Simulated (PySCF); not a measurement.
# Sb(2+): excitation energies in def2-QZVPPD with ECP28, part 2 of 2

Wanted: the excitation energy of antimony, up a ladder of methods.

PySCF 2.14.0; def2-QZVPPD with ECP28, a scalar-relativistic core potential. The scripts are equivalent inputs of a driver's runs. Earlier steps stand in the parts before.

**4. Sb(2+) [Kr] 4d10 5s2 5d1: the ladder of methods**

#### UHF

input.py

```python
from pyscf import gto, scf, dft, mp, cc
import basis_set_exchange as bse
txt = bse.get_basis("def2-QZVPPD", elements=["Sb"], fmt="nwchem", header=False)
cut = txt.index("\nECP")
mol = gto.M(atom="Sb 0 0 0", charge=2, spin=1, symmetry="D2h",
            basis=gto.basis.parse(txt[:cut]),
            ecp={"Sb": gto.basis.parse_ecp(txt[cut:])})
mf = scf.UHF(mol)
mf.irrep_nelec = {'Ag': (4, 4), 'B1g': (2, 1), 'B2g': (1, 1), 'B3g': (1, 1), 'B1u': (1, 1), 'B2u': (1, 1), 'B3u': (1, 1)}
mf.kernel()
```

Log:

```text
damping factor = 0
level_shift factor = 0
DIIS = <class 'pyscf.scf.diis.CDIIS'>
diis_start_cycle = 1
diis_space = 10
diis_damp = 0
SCF conv_tol = 1e-09
SCF conv_tol_grad = None
number electrons alpha = 11  beta = 10
cycle= 1 E= -237.960217022104  delta_E= -0.000317  |g|= 0.0044  |ddm|= 0.0222
cycle= 2 E= -237.96023510575  delta_E= -1.81e-05  |g|= 0.00131  |ddm|= 0.00533
cycle= 3 E= -237.960237120004  delta_E= -2.01e-06  |g|= 0.000159  |ddm|= 0.00233
cycle= 4 E= -237.960237156239  delta_E= -3.62e-08  |g|= 2.85e-05  |ddm|= 0.000412
cycle= 5 E= -237.96023715747  delta_E= -1.23e-09  |g|= 9.3e-06  |ddm|= 8.28e-05
cycle= 6 E= -237.960237157617  delta_E= -1.47e-10  |g|= 1.76e-06  |ddm|= 3.37e-05
converged SCF energy = -237.960237157617  <S^2> = 0.75052684  2S+1 = 2.0005268
```

It used 2.6 s of CPU time after the integrals (shared host).

Orbital energies by shell (radii are means over both spins):

| shell | electrons | mean orbital energy (eV) | spread (eV) | rms radius (bohr) |
| --- | --- | --- | --- | --- |
| 4s α | 1 | -199.26 | 0 | 0.848 |
| 4s β | 1 | -199.18 | 0 | 0.848 |
| 4p α | 3 | -146.61 | 0.041 | 0.917 |
| 4p β | 3 | -146.53 | 0.160 | 0.917 |
| 4d α | 5 | -65.707 | 0.244 | 1.09 |
| 4d β | 5 | -65.624 | 0.208 | 1.09 |
| 5s α | 1 | -34.694 | 0 | 2.22 |
| 5s β | 1 | -34.353 | 0 | 2.22 |
| 5d α | 1 | -12.909 | 0 | 4.12 |

⟨S²⟩ = 0.751, ⟨L²⟩ = 6.00.

Energies and moments cover only the electrons outside the core potential.

#### LDA

Changes to input.py:

```diff
@@ -7,3 +7,3 @@
             ecp={"Sb": gto.basis.parse_ecp(txt[cut:])})
-mf = scf.UHF(mol)
+mf = dft.UKS(mol, xc="LDA,VWN")
 mf.irrep_nelec = {'Ag': (4, 4), 'B1g': (2, 1), 'B2g': (1, 1), 'B3g': (1, 1), 'B1u': (1, 1), 'B2u': (1, 1), 'B3u': (1, 1)}
```

Log:

```text
damping factor = 0
level_shift factor = 0
DIIS = <class 'pyscf.scf.diis.CDIIS'>
diis_start_cycle = 1
diis_space = 10
diis_damp = 0
SCF conv_tol = 1e-09
SCF conv_tol_grad = None
number electrons alpha = 11  beta = 10
XC functionals = LDA,VWN
    P. A. M. Dirac.,  Math. Proc. Cambridge Philos. Soc. 26, 376 (1930)
    F. Bloch.,  Z. Phys. 57, 545 (1929)
    S. H. Vosko, L. Wilk, and M. Nusair.,  Can. J. Phys. 58, 1200 (1980)
cycle= 1 E= -238.497261833306  delta_E= -0.013  |g|= 0.0937  |ddm|= 0.35
cycle= 2 E= -238.497833095063  delta_E= -0.000571  |g|= 0.0712  |ddm|= 0.114
cycle= 3 E= -238.498759272555  delta_E= -0.000926  |g|= 0.00184  |ddm|= 0.0514
cycle= 4 E= -238.49876031182  delta_E= -1.04e-06  |g|= 4.21e-05  |ddm|= 0.00287
cycle= 5 E= -238.49876031227  delta_E= -4.5e-10  |g|= 2.36e-06  |ddm|= 4.65e-05
converged SCF energy = -238.49876031227  <S^2> = 0.75025639  2S+1 = 2.0002564
```

CPU time 1.8 s on a shared host, the integrals not counted.

#### PBE

Changes to input.py:

```diff
@@ -7,3 +7,3 @@
             ecp={"Sb": gto.basis.parse_ecp(txt[cut:])})
-mf = dft.UKS(mol, xc="LDA,VWN")
+mf = dft.UKS(mol, xc="PBE")
 mf.irrep_nelec = {'Ag': (4, 4), 'B1g': (2, 1), 'B2g': (1, 1), 'B3g': (1, 1), 'B1u': (1, 1), 'B2u': (1, 1), 'B3u': (1, 1)}
```

Log:

```text
damping factor = 0
level_shift factor = 0
DIIS = <class 'pyscf.scf.diis.CDIIS'>
diis_start_cycle = 1
diis_space = 10
diis_damp = 0
SCF conv_tol = 1e-09
SCF conv_tol_grad = None
number electrons alpha = 11  beta = 10
XC functionals = PBE
    J. P. Perdew, K. Burke, and M. Ernzerhof.,  Phys. Rev. Lett. 77, 3865 (1996)
    J. P. Perdew, K. Burke, and M. Ernzerhof.,  Phys. Rev. Lett. 78, 1396 (1997)
    J. P. Perdew, K. Burke, and M. Ernzerhof.,  Phys. Rev. Lett. 77, 3865 (1996)
    J. P. Perdew, K. Burke, and M. Ernzerhof.,  Phys. Rev. Lett. 78, 1396 (1997)
cycle= 1 E= -238.890023001811  delta_E= -0.00974  |g|= 0.0376  |ddm|= 0.359
cycle= 2 E= -238.890149425932  delta_E= -0.000126  |g|= 0.0259  |ddm|= 0.0553
cycle= 3 E= -238.890270239215  delta_E= -0.000121  |g|= 0.00147  |ddm|= 0.0194
cycle= 4 E= -238.890270880141  delta_E= -6.41e-07  |g|= 0.000114  |ddm|= 0.00203
cycle= 5 E= -238.890270885379  delta_E= -5.24e-09  |g|= 2.78e-06  |ddm|= 0.000315
cycle= 6 E= -238.890270885384  delta_E= -5.83e-12  |g|= 2.66e-07  |ddm|= 1.51e-05
converged SCF energy = -238.890270885384  <S^2> = 0.75048056  2S+1 = 2.0004805
```

It used 3.1 s of CPU time after the integrals (shared host).

#### PBE0

Changes to input.py:

```diff
@@ -7,3 +7,3 @@
             ecp={"Sb": gto.basis.parse_ecp(txt[cut:])})
-mf = dft.UKS(mol, xc="PBE")
+mf = dft.UKS(mol, xc="PBE0")
 mf.irrep_nelec = {'Ag': (4, 4), 'B1g': (2, 1), 'B2g': (1, 1), 'B3g': (1, 1), 'B1u': (1, 1), 'B2u': (1, 1), 'B3u': (1, 1)}
```

Log:

```text
damping factor = 0
level_shift factor = 0
DIIS = <class 'pyscf.scf.diis.CDIIS'>
diis_start_cycle = 1
diis_space = 10
diis_damp = 0
SCF conv_tol = 1e-09
SCF conv_tol_grad = None
number electrons alpha = 11  beta = 10
XC functionals = PBE0
    C. Adamo and V. Barone.,  J. Chem. Phys. 110, 6158 (1999)
    M. Ernzerhof and G. E. Scuseria.,  J. Chem. Phys. 110, 5029 (1999)
cycle= 1 E= -238.889524211864  delta_E= -0.00591  |g|= 0.02  |ddm|= 0.259
cycle= 2 E= -238.889595530525  delta_E= -7.13e-05  |g|= 0.0105  |ddm|= 0.0339
cycle= 3 E= -238.889616735287  delta_E= -2.12e-05  |g|= 0.00117  |ddm|= 0.00878
cycle= 4 E= -238.88961731561  delta_E= -5.8e-07  |g|= 0.000103  |ddm|= 0.00214
cycle= 5 E= -238.889617326349  delta_E= -1.07e-08  |g|= 4.65e-06  |ddm|= 0.000439
cycle= 6 E= -238.889617326361  delta_E= -1.19e-11  |g|= 3.02e-07  |ddm|= 1.43e-05
converged SCF energy = -238.889617326361  <S^2> = 0.75042178  2S+1 = 2.0004217
```

CPU time 3.8 s on a shared host, the integrals not counted.

#### r2SCAN

Changes to input.py:

```diff
@@ -7,3 +7,3 @@
             ecp={"Sb": gto.basis.parse_ecp(txt[cut:])})
-mf = dft.UKS(mol, xc="PBE0")
+mf = dft.UKS(mol, xc="R2SCAN")
 mf.irrep_nelec = {'Ag': (4, 4), 'B1g': (2, 1), 'B2g': (1, 1), 'B3g': (1, 1), 'B1u': (1, 1), 'B2u': (1, 1), 'B3u': (1, 1)}
```

Log:

```text
damping factor = 0
level_shift factor = 0
DIIS = <class 'pyscf.scf.diis.CDIIS'>
diis_start_cycle = 1
diis_space = 10
diis_damp = 0
SCF conv_tol = 1e-09
SCF conv_tol_grad = None
number electrons alpha = 11  beta = 10
XC functionals = R2SCAN
    J. W. Furness, A. D. Kaplan, J. Ning, J. P. Perdew, and J. Sun.,  J. Phys. Chem. Lett. 11, 8208-8215 (2020)
    J. W. Furness, A. D. Kaplan, J. Ning, J. P. Perdew, and J. Sun.,  J. Phys. Chem. Lett. 11, 9248-9248 (2020)
    J. W. Furness, A. D. Kaplan, J. Ning, J. P. Perdew, and J. Sun.,  J. Phys. Chem. Lett. 11, 8208-8215 (2020)
    J. W. Furness, A. D. Kaplan, J. Ning, J. P. Perdew, and J. Sun.,  J. Phys. Chem. Lett. 11, 9248-9248 (2020)
cycle= 1 E= -238.963798473657  delta_E= -0.00873  |g|= 0.0148  |ddm|= 0.313
cycle= 2 E= -238.963866338575  delta_E= -6.79e-05  |g|= 0.00715  |ddm|= 0.0279
cycle= 3 E= -238.963876462102  delta_E= -1.01e-05  |g|= 0.00159  |ddm|= 0.00759
cycle= 4 E= -238.963877319338  delta_E= -8.57e-07  |g|= 0.000175  |ddm|= 0.00259
cycle= 5 E= -238.963877334317  delta_E= -1.5e-08  |g|= 1.8e-05  |ddm|= 0.000809
cycle= 6 E= -238.963877334517  delta_E= -2e-10  |g|= 2.78e-06  |ddm|= 0.000192
converged SCF energy = -238.963877334517  <S^2> = 0.75108754  2S+1 = 2.0010872
```

CPU time 5.8 s on a shared host, the integrals not counted.

#### wB97X-V

Changes to input.py:

```diff
@@ -7,3 +7,3 @@
             ecp={"Sb": gto.basis.parse_ecp(txt[cut:])})
-mf = dft.UKS(mol, xc="R2SCAN")
+mf = dft.UKS(mol, xc="WB97X_V")
 mf.irrep_nelec = {'Ag': (4, 4), 'B1g': (2, 1), 'B2g': (1, 1), 'B3g': (1, 1), 'B1u': (1, 1), 'B2u': (1, 1), 'B3u': (1, 1)}
```

Log:

```text
damping factor = 0
level_shift factor = 0
DIIS = <class 'pyscf.scf.diis.CDIIS'>
diis_start_cycle = 1
diis_space = 10
diis_damp = 0
SCF conv_tol = 1e-09
SCF conv_tol_grad = None
number electrons alpha = 11  beta = 10
XC functionals = WB97X_V
    N. Mardirossian and M. Head-Gordon.,  Phys. Chem. Chem. Phys. 16, 9904-9924 (2014)
NLC functional = WB97X_V
cycle= 1 E= -238.85285116099  delta_E= -0.00601  |g|= 0.0196  |ddm|= 0.274
cycle= 2 E= -238.853096531011  delta_E= -0.000245  |g|= 0.00719  |ddm|= 0.045
cycle= 3 E= -238.853121636149  delta_E= -2.51e-05  |g|= 0.00227  |ddm|= 0.0081
cycle= 4 E= -238.85312739474  delta_E= -5.76e-06  |g|= 0.000422  |ddm|= 0.005
cycle= 5 E= -238.853127924303  delta_E= -5.3e-07  |g|= 2.69e-05  |ddm|= 0.00245
cycle= 6 E= -238.853127925901  delta_E= -1.6e-09  |g|= 2.07e-06  |ddm|= 0.000203
cycle= 7 E= -238.853127925906  delta_E= -5.2e-12  |g|= 3.1e-07  |ddm|= 9.98e-06
converged SCF energy = -238.853127925906  <S^2> = 0.75018513  2S+1 = 2.0001851
```

It used 9 s of CPU time after the integrals (shared host).

#### B97-3

Changes to input.py:

```diff
@@ -7,3 +7,3 @@
             ecp={"Sb": gto.basis.parse_ecp(txt[cut:])})
-mf = dft.UKS(mol, xc="WB97X_V")
+mf = dft.UKS(mol, xc="HYB_GGA_XC_B97_3")
 mf.irrep_nelec = {'Ag': (4, 4), 'B1g': (2, 1), 'B2g': (1, 1), 'B3g': (1, 1), 'B1u': (1, 1), 'B2u': (1, 1), 'B3u': (1, 1)}
```

Log:

```text
damping factor = 0
level_shift factor = 0
DIIS = <class 'pyscf.scf.diis.CDIIS'>
diis_start_cycle = 1
diis_space = 10
diis_damp = 0
SCF conv_tol = 1e-09
SCF conv_tol_grad = None
number electrons alpha = 11  beta = 10
XC functionals = HYB_GGA_XC_B97_3
    T. W. Keal and D. J. Tozer.,  J. Chem. Phys. 123, 121103 (2005)
cycle= 1 E= -238.947340778785  delta_E= -0.00484  |g|= 0.0117  |ddm|= 0.335
cycle= 2 E= -238.947387495939  delta_E= -4.67e-05  |g|= 0.00453  |ddm|= 0.0446
cycle= 3 E= -238.947392215501  delta_E= -4.72e-06  |g|= 0.00116  |ddm|= 0.00587
cycle= 4 E= -238.947392710651  delta_E= -4.95e-07  |g|= 0.000107  |ddm|= 0.00242
cycle= 5 E= -238.94739272365  delta_E= -1.3e-08  |g|= 8.84e-06  |ddm|= 0.000523
cycle= 6 E= -238.947392723728  delta_E= -7.77e-11  |g|= 1.65e-06  |ddm|= 7.93e-05
converged SCF energy = -238.947392723728  <S^2> = 0.75024699  2S+1 = 2.000247
```

It used 4 s of CPU time after the integrals (shared host).

#### BLYP

Changes to input.py:

```diff
@@ -7,3 +7,3 @@
             ecp={"Sb": gto.basis.parse_ecp(txt[cut:])})
-mf = dft.UKS(mol, xc="HYB_GGA_XC_B97_3")
+mf = dft.UKS(mol, xc="BLYP")
 mf.irrep_nelec = {'Ag': (4, 4), 'B1g': (2, 1), 'B2g': (1, 1), 'B3g': (1, 1), 'B1u': (1, 1), 'B2u': (1, 1), 'B3u': (1, 1)}
```

Log:

```text
damping factor = 0
level_shift factor = 0
DIIS = <class 'pyscf.scf.diis.CDIIS'>
diis_start_cycle = 1
diis_space = 10
diis_damp = 0
SCF conv_tol = 1e-09
SCF conv_tol_grad = None
number electrons alpha = 11  beta = 10
XC functionals = BLYP
    A. D. Becke.,  Phys. Rev. A 38, 3098 (1988)
    C. Lee, W. Yang, and R. G. Parr.,  Phys. Rev. B 37, 785 (1988)
    B. Miehlich, A. Savin, H. Stoll, and H. Preuss.,  Chem. Phys. Lett. 157, 200 (1989)
cycle= 1 E= -238.862590405104  delta_E= -0.0105  |g|= 0.0407  |ddm|= 0.368
cycle= 2 E= -238.862734990587  delta_E= -0.000145  |g|= 0.0287  |ddm|= 0.0626
cycle= 3 E= -238.862881920759  delta_E= -0.000147  |g|= 0.00149  |ddm|= 0.021
cycle= 4 E= -238.862882603114  delta_E= -6.82e-07  |g|= 8.81e-05  |ddm|= 0.00241
cycle= 5 E= -238.862882605787  delta_E= -2.67e-09  |g|= 2.81e-06  |ddm|= 0.00019
cycle= 6 E= -238.862882605791  delta_E= -4.06e-12  |g|= 3.04e-07  |ddm|= 1.09e-05
converged SCF energy = -238.862882605791  <S^2> = 0.75036123  2S+1 = 2.0003612
```

It used 3.5 s of CPU time after the integrals (shared host).

#### M06-L

Changes to input.py:

```diff
@@ -7,3 +7,3 @@
             ecp={"Sb": gto.basis.parse_ecp(txt[cut:])})
-mf = dft.UKS(mol, xc="BLYP")
+mf = dft.UKS(mol, xc="M06L")
 mf.irrep_nelec = {'Ag': (4, 4), 'B1g': (2, 1), 'B2g': (1, 1), 'B3g': (1, 1), 'B1u': (1, 1), 'B2u': (1, 1), 'B3u': (1, 1)}
```

Log:

```text
damping factor = 0
level_shift factor = 0
DIIS = <class 'pyscf.scf.diis.CDIIS'>
diis_start_cycle = 1
diis_space = 10
diis_damp = 0
SCF conv_tol = 1e-09
SCF conv_tol_grad = None
number electrons alpha = 11  beta = 10
XC functionals = M06L
    Y. Zhao and D. G. Truhlar.,  J. Chem. Phys. 125, 194101 (2006)
    Y. Zhao and D. G. Truhlar.,  J. Chem. Phys. 125, 194101 (2006)
    Y. Zhao and D. G. Truhlar.,  Theor. Chem. Acc. 120, 215 (2008)
cycle= 1 E= -239.069060966813  delta_E= -0.00723  |g|= 0.011  |ddm|= 0.369
cycle= 2 E= -239.069109218895  delta_E= -4.83e-05  |g|= 0.00564  |ddm|= 0.0462
cycle= 3 E= -239.069115844748  delta_E= -6.63e-06  |g|= 0.00144  |ddm|= 0.00691
cycle= 4 E= -239.069116306223  delta_E= -4.61e-07  |g|= 8.59e-05  |ddm|= 0.00296
cycle= 5 E= -239.069116309773  delta_E= -3.55e-09  |g|= 6.86e-06  |ddm|= 0.000393
cycle= 6 E= -239.069116309812  delta_E= -3.92e-11  |g|= 1.33e-06  |ddm|= 6.55e-05
converged SCF energy = -239.069116309812  <S^2> = 0.75072122  2S+1 = 2.0007211
```

CPU time 5.5 s on a shared host, the integrals not counted.

**5. Sb(2+) [Kr] 4d10 5s2 5d1, continued**

#### MP2 (valence)

Edit input.py of step 4 so:

```diff
@@ -7,4 +7,5 @@
             ecp={"Sb": gto.basis.parse_ecp(txt[cut:])})
-mf = dft.UKS(mol, xc="M06L")
+mf = scf.UHF(mol)
 mf.irrep_nelec = {'Ag': (4, 4), 'B1g': (2, 1), 'B2g': (1, 1), 'B3g': (1, 1), 'B1u': (1, 1), 'B2u': (1, 1), 'B3u': (1, 1)}
 mf.kernel()
+mp.UMP2(mf, frozen=9).kernel()
```

No log was kept for this step.

CPU time 1.1 s on a shared host, the integrals not counted.

With 3 electrons correlated, the MP2 correlation energy is -0.04837 hartree (-0.00516 same spin, -0.04321 opposite spin); the SCS form gives -0.05357. Largest pairs of shells: 5s-5s -0.0271, 5s-5d -0.0213, 5d-5d 0.0000.

#### MP2 (valence and next inner shell)

Changes to input.py:

```diff
@@ -10,2 +10,2 @@
 mf.kernel()
-mp.UMP2(mf, frozen=9).kernel()
+mp.UMP2(mf, frozen=0).kernel()
```

This step left no log, only its results.

It used 1.8 s of CPU time after the integrals (shared host).

With 21 electrons correlated, the MP2 correlation energy is -0.65644 hartree (-0.22599 same spin, -0.43045 opposite spin); the SCS form gives -0.59187. Largest pairs of shells: 4d-4d -0.3369, 4d-5s -0.0973, 4p-4d -0.0804, 4p-4p -0.0354, 5s-5s -0.0271.

Radial density 4πr²ρ of Sb(2+) at UHF, the electrons outside the core potential:

| r (bohr) | density | spin density |
| --- | --- | --- |
| 0.00408 | 2.61e-05 | 0.000 |
| 0.00686 | 6.60e-05 | 0.000 |
| 0.0115 | 0.000150 | 0.000 |
| 0.0194 | 0.000307 | 0.000 |
| 0.0326 | 0.000521 | 0.000 |
| 0.0549 | 0.000841 | 0.000 |
| 0.0923 | 0.00280 | 0.000 |
| 0.155 | 0.0269 | 0.000 |
| 0.261 | 0.413 | 0.001 |
| 0.439 | 6.55 | 0.015 |
| 0.739 | 24.6 | 0.045 |
| 1.24 | 10.4 | -0.008 |
| 2.09 | 1.97 | 0.128 |
| 3.52 | 0.478 | 0.321 |
| 5.92 | 0.0818 | 0.081 |
| 9.95 | 0.00103 | 0.001 |

**6. How the shells move**

Highest occupied Hartree-Fock shell of each state: Sb(2+) [Kr] 4d10 5s1 5p2 5p α at -25.988 eV; Sb(2+) [Kr] 4d10 5s2 5d1 5d α at -12.909 eV.

**7. The energy differences**

Excitation energy: Sb(2+) [Kr] 4d10 5s2 5p1 (2P) → Sb(2+) [Kr] 4d10 5s1 5p2 (4P).

| method | value (eV) |
| --- | --- |
| UHF | 5.570 |
| LDA | 8.065 |
| PBE | 7.780 |
| PBE0 | 7.338 |
| r2SCAN | 7.100 |
| wB97X-V | 7.546 |
| B97-3 | 7.806 |
| BLYP | 8.133 |
| M06-L | 7.905 |
| MP2 (valence) | 6.352 |
| SCS-MP2 (valence) | 6.642 |
| MP2 (valence and next inner shell) | 7.330 |
| SCS-MP2 (valence and next inner shell) | 7.456 |

Excitation energy: Sb(2+) [Kr] 4d10 5s2 5p1 (2P) → Sb(2+) [Kr] 4d10 5s2 5d1 (2D).

| method | value (eV) |
| --- | --- |
| UHF | 11.279 |
| LDA | 10.697 |
| PBE | 10.439 |
| PBE0 | 10.732 |
| r2SCAN | 10.841 |
| wB97X-V | 11.104 |
| B97-3 | 10.690 |
| BLYP | 10.407 |
| M06-L | 10.517 |
| MP2 (valence) | 10.963 |
| SCS-MP2 (valence) | 10.965 |
| MP2 (valence and next inner shell) | 10.929 |
| SCS-MP2 (valence and next inner shell) | 10.917 |

The differences also use runs on Sb(2+) [Kr] 4d10 5s2 5p1 (2P), which are not shown here.

**8. Summary of results**

The summary covers parts 1 to 2.

```
                                     quantity                                                     value
excitation energy, Sb(2+) → [Kr] 4d10 5s1 5p2    UHF 5.570, MP2 (valence and next inner shell) 7.330 eV
excitation energy, Sb(2+) → [Kr] 4d10 5s2 5d1  UHF 11.279, MP2 (valence and next inner shell) 10.929 eV
```

In words: For the first difference the methods span 2.563 eV, from UHF (5.570) to BLYP (8.133). No reference value is at hand in this session. The basis is finite, and no extrapolation was made.
